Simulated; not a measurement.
# GeW: a trial structure relaxed

Where does this trial cell of GeW go when cell and atoms are let free?

Method: DFT PBE, scalar-relativistic, plane waves, PAW.

**1. The starting structure**

Symmetry: F-43m, No. 216, cubic system. Conventional cell: a = 5.350 Å, b = 5.350 Å, c = 5.350 Å, α = 90.00°, β = 90.00°, γ = 90.00°. Ge (site symmetry -43m) is surrounded by 4 W at 2.32 Å. W (site symmetry -43m) has 4 Ge at 2.32 Å as nearest neighbours.

As a file:

```
CELL_PARAMETERS angstrom
0.00000 2.67477 2.67477
2.67477 0.00000 2.67477
2.67477 2.67477 0.00000
ATOMIC_POSITIONS crystal
Ge 0.75000 0.75000 0.75000
W 0.00000 0.00000 0.00000
```

Recipe of the guess: species swapped into a database cell of ZnO (F-43m, No. 216), with W on the Zn sites and Ge on the O sites. Its size is a rough estimate.

**2. A first look at the guess**

input.yaml

```yaml
crystal:
  lattice:
    - [0.0, 2.67477332, 2.67477332]
    - [2.67477332, 0.0, 2.67477332]
    - [2.67477332, 2.67477332, 0.0]
  atoms:
    - { symbol: Ge, position: [0.75, 0.75, 0.75] }
    - { symbol: W, position: [0.0, 0.0, 0.0] }
basis:
  ecutwfc: 420
kpoints:
  mp_grid: { grid: [6, 6, 6] }
hamiltonian:
  xc: pbe
scf:
  occupations: { method: gaussian, width: 0.1 }
  lower_state_search: "off"
output:
  forces: true
  stress: true
  eigenvalues: true
```

The run is started by

```bash
$ dft run input.yaml --threads 1 --pin off --max-ram 2560MiB --backend cpu --events-out ev --progress --plain --runs-dir out
```

The program printed, shortened:

```text
[...]
SCF converged after 7 iterations
Free energy (F): -14675.899930 eV
[...]
E sigma→0 (E₀):  -14675.892825 eV
Entropy (-TS):   -0.014210 eV (-7.105 meV/atom)
Fermi energy:    13.805584 eV
[...]
--- Forces (eV/Å), atoms counted from 1 ---
  atom   1  Ge     0.00000000    -0.00000000    -0.00000000
  atom   2  W     -0.00000000     0.00000000     0.00000000
[...]
--- Stress (GPa, compression-positive) ---
       30.220181       0.000000      -0.000000
        0.000000      30.220181       0.000000
       -0.000000       0.000000      30.220181
  P = ⅓ Tr σ = 30.2202 GPa (302.202 kbar)
--- Band table (eV; the first three rows and the last of 16) ---
  k-point 0: bands = ["-60.0128", "-24.3769", "-24.3769", "-24.3769", "-9.9551", "-9.9551", "-9.9551", "-9.9475", "-9.9475", "2.6589", "10.5302", "10.5302", "10.5302", "13.7121", "13.7121", "18.9697", "22.0863", "22.0863"]
[...]
```

Run time: 1.3 s. Hardware: 1 thread of AMD EPYC 7R43 (Zen 3), shared host; peak memory 0.35 GiB.

From the probe: pressure 30.2 GPa, largest force 0.00 eV/Å, gap on this mesh none (metal). A guess like this is first relaxed loosely on the coarse mesh.

**3. Coarse relaxation**

Changes to input.yaml since step 2:

```diff
@@ -21 +21,6 @@
   eigenvalues: true
+relax:
+  adjacent_minimum: "off"
+  f_tol: 0.04
+  max_steps: 70
+  cell: { stress_tol: 0.4 }
```

The run is started by

```bash
$ dft run input.yaml --threads 1 --pin off --max-ram 2560MiB --backend cpu --events-out ev --progress --plain --runs-dir out
```

The program printed:

```text
Warning: RAYON_NUM_THREADS=1 ignored (pool sized by the plan → 1); use --threads N
Engine: dft, x86_64-unknown-linux-gnu
Pseudopotentials: kind: paw
Pseudopotential: Ge, paw, valence charge 14, recommended cutoff 420 eV (normal), Ge.paw
Pseudopotential: W, paw, valence charge 14, recommended cutoff 420 eV (normal), W.paw
Functional definition: PBE
  parameter kappa = 0.804
  parameter beta = 0.06672455060314922
  exchange = pbe_x(kappa = kappa, mu = beta*pi^2/3)
  correlation = pbe_c(beta = beta)
Crystal: 2 atoms, lattice volume = 38.273 Å³
Basis set: ecut = 420 eV, 725 PW (Γ), exchange–correlation on 54×54×54 points (8 copies of the dense FFT grid, shifted against one another)
Bands: 18, of which v1, the nominal top of the filled ones, is band 14 counted from 1 (13 counted from 0)
Symmetry: 24 space group operations
Space group: F-43m (ITA 216), of the structure as read, at distance tolerance 3.4e-5 Å
k-points: 16 of 216 (time reversal used)
Non-local potential: Ge, projectors of the file, l = 0: 2, l = 1: 2, l = 2: 3, l = 3: 1
Non-local potential: W, projectors of the file, l = 0: 3, l = 1: 2, l = 2: 2, l = 3: 1
PAW form: soft (Blöchl's): semilocal exchange-correlation on the pseudo side does not see the compensation charge
PAW one-centre angular grid: Ge, 590 points (default); XC on 64 Gauss nodes
PAW one-centre angular grid: W, 590 points (default); XC on 64 Gauss nodes
Initial density: superposition of atomic densities (neutral atoms: chi_scale 0, normalization atom), corrected by the library's trained network
Initial wavefunctions: pseudopotential atomic-orbital guess
Functional: x = pbe(κ = 0.804, μ = 0.2195149727645171), c = pbe(β = 0.06672455060314922)
SCF iter   1: F=—  HF=-14675.903199 eV  |F-HF|=—  |Δ(HF+E_count)|=         —  Δρ=6.77e-3  dr2=1.46e-2  ethr=1.77e-3  ⟨swp⟩=5.8  Hψ=1492  notcnv=0
preconditioner: auto → Kerker (q_TF=auto, 2.590 Å⁻¹)  [metal: Δε(μ)=0.037 eV  Ē_g=16.906 eV  σ=0.100 eV  W_gap=0.20  n_scr=14 (ndim 8)  ℏωp=26.8 eV  f_vac=0.001  D(μ)=2.84/eV (n_scr^D=26)]
SCF iter   2: F=—  HF=-14675.901198 eV  |F-HF|=—  |Δ(HF+E_count)|=   2.00e-3  Δρ=3.97e-3  dr2=5.15e-3  ethr=5.21e-5  ⟨swp⟩=1.1  Hψ=422  notcnv=0
SCF iter   3: F=—  HF=-14675.900155 eV  |F-HF|=—  |Δ(HF+E_count)|=   1.04e-3  Δρ=9.21e-4  dr2=4.19e-4  ethr=1.84e-5  ⟨swp⟩=3.0  Hψ=467  notcnv=0
SCF iter   4: F=—  HF=-14675.899929 eV  |F-HF|=—  |Δ(HF+E_count)|=   2.25e-4  Δρ=3.48e-4  dr2=5.12e-5  ethr=1.50e-6  ⟨swp⟩=2.0  Hψ=438  notcnv=0
SCF iter   5: F=—  HF=-14675.899928 eV  |F-HF|=—  |Δ(HF+E_count)|=   1.61e-6  Δρ=1.12e-4  dr2=5.27e-6  ethr=1.83e-7  ⟨swp⟩=2.3  Hψ=449  notcnv=0
SCF iter   6: F=—  HF=-14675.899929 eV  |F-HF|=—  |Δ(HF+E_count)|=   1.43e-6  Δρ=2.87e-5  dr2=3.14e-7  ethr=1.88e-8  ⟨swp⟩=2.0  Hψ=362  notcnv=0
SCF iter   7: F=-14675.899930 eV  HF=-14675.899930 eV  |F-HF|=1.08e-8  |Δ(HF+E_count)|=   3.42e-7  Δρ=4.94e-6  dr2=9.23e-9  ethr=3.57e-10  ⟨swp⟩=5.6  Hψ=1175  notcnv=0
SCF 1 converged in 7 iterations: F = -14675.899930 eV  dr2 = 9.23e-9
relax step   1: F+E_penalty+E_count = -14675.89992962 eV  Δ(F+E_penalty+E_count) = +0.000e0 eV  max|allowed force component| = 2.937e-16 eV/Å  Δτ_max = 0.0000 Å  P = +30.220 GPa  Ω = 38.273 Å³  (7 SCF iters, dr2 threshold 1.00e-7 eV, accepted)
Crystal: 2 atoms, lattice volume = 44.226 Å³
Basis set: ecut = 420 eV, 869 PW (Γ), exchange–correlation on 54×54×54 points (8 copies of the dense FFT grid, shifted against one another)
Initial density: handed on by an earlier stage of this run
Initial wavefunctions: those handed on with the density
iter 1 solved again at ethr=6.30e-5 eV; its pass at ethr=3.10e-3 eV (dr2=1.77e-2 eV) is discarded
SCF iter   1: F=—  HF=-14676.512209 eV  |F-HF|=—  |Δ(HF+E_count)|=         —  Δρ=5.42e-3  dr2=1.71e-2  ethr=6.30e-5  ⟨swp⟩=1.0  Hψ=1653  notcnv=0
preconditioner: auto → LDOS  [metal: Δε(μ)=0.036 eV  Ē_g=15.971 eV  σ=0.100 eV  W_gap=0.20  n_scr=14 (ndim 8)  ℏωp=25.0 eV  f_vac=0.010  D(μ)=2.97/eV (n_scr^D=26)  β→1.0]
SCF iter   2: F=—  HF=-14676.510897 eV  |F-HF|=—  |Δ(HF+E_count)|=   1.31e-3  Δρ=1.36e-3  dr2=7.66e-4  ethr=6.12e-5  ⟨swp⟩=2.1  Hψ=375  notcnv=0
preconditioner: auto → Kerker (q_TF=auto, 2.528 Å⁻¹)  [metal: Δε(μ)=0.037 eV  Ē_g=16.016 eV  σ=0.100 eV  W_gap=0.20  n_scr=14 (ndim 8)  ℏωp=25.0 eV  f_vac=0.003  D(μ)=2.99/eV (n_scr^D=26)  β→0.5]
SCF iter   3: F=—  HF=-14676.511163 eV  |F-HF|=—  |Δ(HF+E_count)|=   2.65e-4  Δρ=8.12e-4  dr2=2.00e-4  ethr=2.74e-6  ⟨swp⟩=2.0  Hψ=425  notcnv=0
SCF iter   4: F=—  HF=-14676.511125 eV  |F-HF|=—  |Δ(HF+E_count)|=   3.75e-5  Δρ=3.77e-4  dr2=4.07e-5  ethr=7.14e-7  ⟨swp⟩=2.0  Hψ=436  notcnv=0
SCF iter   5: F=—  HF=-14676.511159 eV  |F-HF|=—  |Δ(HF+E_count)|=   3.37e-5  Δρ=7.55e-5  dr2=1.63e-6  ethr=1.45e-7  ⟨swp⟩=2.0  Hψ=371  notcnv=0
SCF iter   6: F=-14676.511160 eV  HF=-14676.511160 eV  |F-HF|=1.51e-7  |Δ(HF+E_count)|=   1.43e-6  Δρ=2.02e-5  dr2=1.58e-7  ethr=7.14e-10  ⟨swp⟩=6.2  Hψ=1336  notcnv=0
SCF 2 converged in 6 iterations: F = -14676.511160 eV  dr2 = 1.58e-7
relax step   2: F+E_penalty+E_count = -14676.51116037 eV  Δ(F+E_penalty+E_count) = -6.112e-1 eV  max|allowed force component| = 1.180e-16 eV/Å  Δτ_max = 0.0000 Å  P = +5.557 GPa  Ω = 44.226 Å³  energy of the carried Pulay correction = -1.618e-3 eV  (6 SCF iters, dr2 threshold 2.00e-7 eV, accepted)
Crystal: 2 atoms, lattice volume = 45.830 Å³
Basis set: ecut = 420 eV, 893 PW (Γ), exchange–correlation on 54×54×54 points (8 copies of the dense FFT grid, shifted against one another)
iter 1 solved again at ethr=3.43e-6 eV; its pass at ethr=3.10e-3 eV (dr2=9.60e-4 eV) is discarded
SCF iter   1: F=—  HF=-14676.544553 eV  |F-HF|=—  |Δ(HF+E_count)|=         —  Δρ=1.24e-3  dr2=9.51e-4  ethr=3.43e-6  ⟨swp⟩=2.1  Hψ=1646  notcnv=0
preconditioner: auto → Kerker (q_TF=auto, 2.513 Å⁻¹)  [metal: Δε(μ)=0.040 eV  Ē_g=15.869 eV  σ=0.100 eV  W_gap=0.22  n_scr=14 (ndim 8)  ℏωp=24.5 eV  f_vac=0.007  D(μ)=3.07/eV (n_scr^D=26)]
SCF iter   2: F=—  HF=-14676.544499 eV  |F-HF|=—  |Δ(HF+E_count)|=   5.43e-5  Δρ=8.32e-4  dr2=4.51e-4  ethr=3.40e-6  ⟨swp⟩=1.0  Hψ=288  notcnv=0
SCF iter   3: F=—  HF=-14676.544468 eV  |F-HF|=—  |Δ(HF+E_count)|=   3.16e-5  Δρ=3.26e-4  dr2=7.49e-5  ethr=1.61e-6  ⟨swp⟩=2.0  Hψ=390  notcnv=0
SCF iter   4: F=—  HF=-14676.544437 eV  |F-HF|=—  |Δ(HF+E_count)|=   3.10e-5  Δρ=1.35e-4  dr2=8.21e-6  ethr=2.68e-7  ⟨swp⟩=2.0  Hψ=437  notcnv=0
SCF iter   5: F=—  HF=-14676.544443 eV  |F-HF|=—  |Δ(HF+E_count)|=   6.67e-6  Δρ=3.16e-5  dr2=4.57e-7  ethr=2.93e-8  ⟨swp⟩=2.1  Hψ=380  notcnv=0
SCF iter   6: F=-14676.544444 eV  HF=-14676.544444 eV  |F-HF|=1.29e-8  |Δ(HF+E_count)|=   6.77e-7  Δρ=7.86e-6  dr2=4.64e-8  ethr=7.14e-10  ⟨swp⟩=5.9  Hψ=1200  notcnv=0
SCF 3 converged in 6 iterations: F = -14676.544444 eV  dr2 = 4.64e-8
relax step   3: F+E_penalty+E_count = -14676.54444394 eV  Δ(F+E_penalty+E_count) = -3.328e-2 eV  max|allowed force component| = 1.619e-16 eV/Å  Δτ_max = 0.0000 Å  P = +1.297 GPa  Ω = 45.830 Å³  energy of the carried Pulay correction = -2.015e-3 eV  (6 SCF iters, dr2 threshold 2.00e-7 eV, accepted)
Crystal: 2 atoms, lattice volume = 46.342 Å³
iter 1 solved again at ethr=4.99e-7 eV; its pass at ethr=3.10e-3 eV (dr2=1.40e-4 eV) is discarded
SCF iter   1: F=—  HF=-14676.546524 eV  |F-HF|=—  |Δ(HF+E_count)|=         —  Δρ=3.87e-4  dr2=9.34e-5  ethr=4.99e-7  ⟨swp⟩=2.0  Hψ=1584  notcnv=0
preconditioner: auto → Kerker (q_TF=auto, 2.509 Å⁻¹)  [metal: Δε(μ)=0.045 eV  Ē_g=15.835 eV  σ=0.100 eV  W_gap=0.24  n_scr=14 (ndim 8)  ℏωp=24.4 eV  f_vac=0.005  D(μ)=3.10/eV (n_scr^D=26)]
SCF iter   2: F=—  HF=-14676.546516 eV  |F-HF|=—  |Δ(HF+E_count)|=   7.36e-6  Δρ=2.55e-4  dr2=4.22e-5  ethr=3.34e-7  ⟨swp⟩=1.9  Hψ=372  notcnv=0
SCF iter   3: F=—  HF=-14676.546514 eV  |F-HF|=—  |Δ(HF+E_count)|=   2.58e-6  Δρ=1.02e-4  dr2=8.16e-6  ethr=1.51e-7  ⟨swp⟩=2.0  Hψ=382  notcnv=0
SCF iter   4: F=—  HF=-14676.546511 eV  |F-HF|=—  |Δ(HF+E_count)|=   2.36e-6  Δρ=3.89e-5  dr2=7.24e-7  ethr=2.91e-8  ⟨swp⟩=2.0  Hψ=439  notcnv=0
SCF iter   5: F=-14676.546512 eV  HF=-14676.546512 eV  |F-HF|=6.34e-8  |Δ(HF+E_count)|=   5.77e-7  Δρ=1.12e-5  dr2=8.11e-8  ethr=7.14e-10  ⟨swp⟩=5.8  Hψ=1258  notcnv=0
SCF 4 converged in 5 iterations: F = -14676.546512 eV  dr2 = 8.11e-8
relax step   4: F+E_penalty+E_count = -14676.54651213 eV  Δ(F+E_penalty+E_count) = -2.068e-3 eV  max|allowed force component| = 1.943e-16 eV/Å  Δτ_max = 0.0000 Å  P = +0.088 GPa  Ω = 46.342 Å³  energy of the carried Pulay correction = -2.138e-3 eV  (5 SCF iters, dr2 threshold 2.00e-7 eV, accepted)
Initial wavefunctions: pseudopotential atomic-orbital guess (no wavefunctions were taken with the density)
iter 1 solved again at ethr=6.05e-7 eV; its pass at ethr=3.10e-3 eV (dr2=1.70e-4 eV) is discarded
SCF iter   1: F=—  HF=-14676.519471 eV  |F-HF|=—  |Δ(HF+E_count)|=         —  Δρ=2.91e-3  dr2=1.66e-4  ethr=6.05e-7  ⟨swp⟩=2.3  Hψ=2052  notcnv=0
preconditioner: auto → Kerker (q_TF=auto, 2.509 Å⁻¹)  [metal: Δε(μ)=0.044 eV  Ē_g=15.842 eV  σ=0.100 eV  W_gap=0.24  n_scr=14 (ndim 8)  ℏωp=24.4 eV  f_vac=0.005  D(μ)=3.12/eV (n_scr^D=26)]
SCF iter   2: F=—  HF=-14676.542478 eV  |F-HF|=—  |Δ(HF+E_count)|=   2.30e-2  Δρ=1.47e-3  dr2=2.85e-5  ethr=5.94e-7  ⟨swp⟩=2.2  Hψ=408  notcnv=0
SCF iter   3: F=—  HF=-14676.549082 eV  |F-HF|=—  |Δ(HF+E_count)|=   6.60e-3  Δρ=5.83e-4  dr2=8.74e-6  ethr=1.02e-7  ⟨swp⟩=2.2  Hψ=369  notcnv=0
SCF iter   4: F=—  HF=-14676.550240 eV  |F-HF|=—  |Δ(HF+E_count)|=   1.16e-3  Δρ=5.31e-5  dr2=1.33e-6  ethr=3.12e-8  ⟨swp⟩=2.9  Hψ=455  notcnv=0
SCF iter   5: F=—  HF=-14676.550241 eV  |F-HF|=—  |Δ(HF+E_count)|=   8.99e-7  Δρ=3.07e-5  dr2=5.39e-7  ethr=4.75e-9  ⟨swp⟩=2.0  Hψ=431  notcnv=0
SCF iter   6: F=—  HF=-14676.550243 eV  |F-HF|=—  |Δ(HF+E_count)|=   1.54e-6  Δρ=9.67e-6  dr2=9.63e-8  ethr=1.93e-9  ⟨swp⟩=2.6  Hψ=448  notcnv=0
SCF iter   7: F=-14676.550243 eV  HF=-14676.550243 eV  |F-HF|=1.12e-9  |Δ(HF+E_count)|=   1.95e-8  Δρ=1.25e-6  dr2=7.12e-10  ethr=4.57e-12  ⟨swp⟩=3.9  Hψ=1228  notcnv=0
SCF 5 converged in 7 iterations: F = -14676.550243 eV  dr2 = 7.12e-10
relax step   5: F+E_penalty+E_count = -14676.55024258 eV  Δ(F+E_penalty+E_count) = -3.730e-3 eV  max|allowed force component| = 1.758e-16 eV/Å  Δτ_max = 0.0000 Å  P = +0.206 GPa  Ω = 46.342 Å³  stress off target by 2.06e-1 GPa  SCF on the basis re-selected at this cell (its energy is not comparable with the rows above)  (7 SCF iters)
basis re-selected at this cell: Δ(F+E_penalty+E_count) = -3.730e-3 eV, ΔP = +0.118 GPa vs the last step (what re-selecting the basis moved, of the pressure what is left beyond the Pulay correction that the steps carried, after the strain that the cell walked since its last selection, with what the two solves' SCF thresholds leave and, on support functions, any second-order correction that the steps lacked; it is no measure of the basis error at this ecutwfc). This SCF's stress stands 2.06e-1 GPa from its target on what of the cell is left free (relax.cell.stress_tol is 4.00e-1 GPa) and its largest allowed force component is 1.76e-16 eV/Å (relax.f_tol is 4.00e-2 eV/Å): within both
SCF converged after 7 iterations
Free energy (F): -14676.550243 eV
Harris-Foulkes:  -14676.550243 eV  (|F-HF|=1.12e-9)
Internal energy: -14676.534723 eV  (E = F + TS)
E sigma→0 (E₀):  -14676.542483 eV
Entropy (-TS):   -0.015520 eV (-7.760 meV/atom)
Fermi energy:    10.726962 eV
--- Per-component energies (eV) ---
  E_band       = -347.339987
  E_kinetic    = 558.263058
  E_local      = -3547.063769  (includes V_loc(G=0)·N_el)
  E_nonlocal   = 422.672477
  E_hartree    = 1478.298442
  E_xc         = -339.453235
  E_vxc        = -299.357714  (∫ρ·V_xc dr)
  E_paw        = -10582.834071  (= ΣΔE_a)
  E_vpaw       = -438.450679  (= ΣTr[D̂ρ^β])
  E_aug_tail   = 0.000184  (compensation charges beyond the density's cutoff)
  E_ewald      = -2666.417809
  E_smearing   = -0.015520  (= −TS)
  E_closure    = -0.000000  (closes the sum)
  Σ components = -14676.550243   (vs F -14676.550243, Δ=0.00e0)
--- Forces (eV/Å), atoms counted from 1 ---
  atom   1  Ge    -0.00000000    -0.00000000    -0.00000000
  atom   2  W     -0.00000000     0.00000000     0.00000000
  max |Σ_I F_I| component: 1.53e-16 eV/Å
--- Stress (GPa, compression-positive) ---
        0.205576      -0.000000      -0.000000
       -0.000000       0.205576      -0.000000
       -0.000000      -0.000000       0.205576
  P = ⅓ Tr σ = 0.2056 GPa (2.056 kbar)
--- Band table (eV; the first three rows and the last of 16) ---
  k-point 0: bands = ["-63.3340", "-27.5904", "-27.5904", "-27.5904", "-12.8473", "-12.8473", "-12.8473", "-12.8304", "-12.8304", "0.6092", "8.0291", "8.0291", "8.0291", "10.6843", "10.6843", "14.9110", "18.1268", "18.1268"]
  k-point 1: bands = ["-63.3339", "-27.5970", "-27.5914", "-27.5914", "-12.8515", "-12.8489", "-12.8489", "-12.8292", "-12.8292", "0.9376", "7.6546", "8.1749", "8.1749", "10.6116", "10.6116", "15.2536", "16.1839", "17.5319"]
  k-point 2: bands = ["-63.3336", "-27.6100", "-27.5932", "-27.5932", "-12.8599", "-12.8509", "-12.8509", "-12.8278", "-12.8278", "1.7057", "7.1196", "8.3804", "8.3804", "10.7637", "10.7637", "12.5540", "16.0114", "16.0114"]
  k-point 15: bands = ["-63.3332", "-27.6127", "-27.6035", "-27.5995", "-12.8642", "-12.8572", "-12.8553", "-12.8271", "-12.8248", "2.7890", "6.8702", "8.4449", "9.5208", "9.9824", "10.8747", "11.2983", "12.5435", "13.7238"]
--- Relaxed structure (4 steps of the walk, 4 accepted, 1 SCFs on fresh bases) ---
  F+E_penalty+E_count = -14676.55024258 eV   max|allowed force component| = 1.758e-16 eV/Å   (the final SCF, on the basis selected at the relaxed cell)
  cell:  # Å, volume = 46.3416 Å³
    - [8.076164672139511e-33, 2.8508893922248157, 2.8508893922248157]
    - [2.8508893922248157, 3.286514961217656e-33, 2.8508893922248157]
    - [2.8508893922248157, 2.8508893922248157, 6.82779852408009e-33]
  atoms:
    - { symbol: Ge, position: [0.7499999999999999, 0.7499999999999999, 0.7499999999999999] }
    - { symbol: W, position: [-2.730132051888519e-34, -2.9701436608457534e-34, -6.390309088486316e-34] }
```

Run time: 6.3 s. Hardware: 1 thread of AMD EPYC 7R43 (Zen 3), shared host; peak memory 0.38 GiB.

Step by step:

| step | E - E(step 1) (eV/cell) | largest force component (eV/Å) | pressure (GPa) | volume (Å³) |
| --- | --- | --- | --- | --- |
| 1 | 0.0000 | 0.0000 | 30.22 | 38.27 |
| 2 | -0.6112 | 0.0000 | 5.56 | 44.23 |
| 3 | -0.6445 | 0.0000 | 1.30 | 45.83 |
| 4 | -0.6466 | 0.0000 | 0.09 | 46.34 |
| 5 | -0.6503 | 0.0000 | 0.21 | 46.34 |

Step 1 is the start. Step 5 repeats the geometry before it on a plane-wave basis chosen anew for that cell, so its energy need not be comparable with the rows above.

Lengths and angles in the start's conventional setting:

|  | before | after | change |
| --- | --- | --- | --- |
| a (Å) | 5.350 | 5.702 | +6.6 % |
| b (Å) | 5.350 | 5.702 | +6.6 % |
| c (Å) | 5.350 | 5.702 | +6.6 % |
| volume (Å³/atom) | 19.14 | 23.17 | +21.1 % |
| shortest distance (Å) | 2.316 | 2.469 | +6.6 % |
| space group (0.01 Å) | F-43m | F-43m | same |

The run keeps the 24 symmetry operations of the start, so it could not have lowered the symmetry.

[end of part 1 of 2]
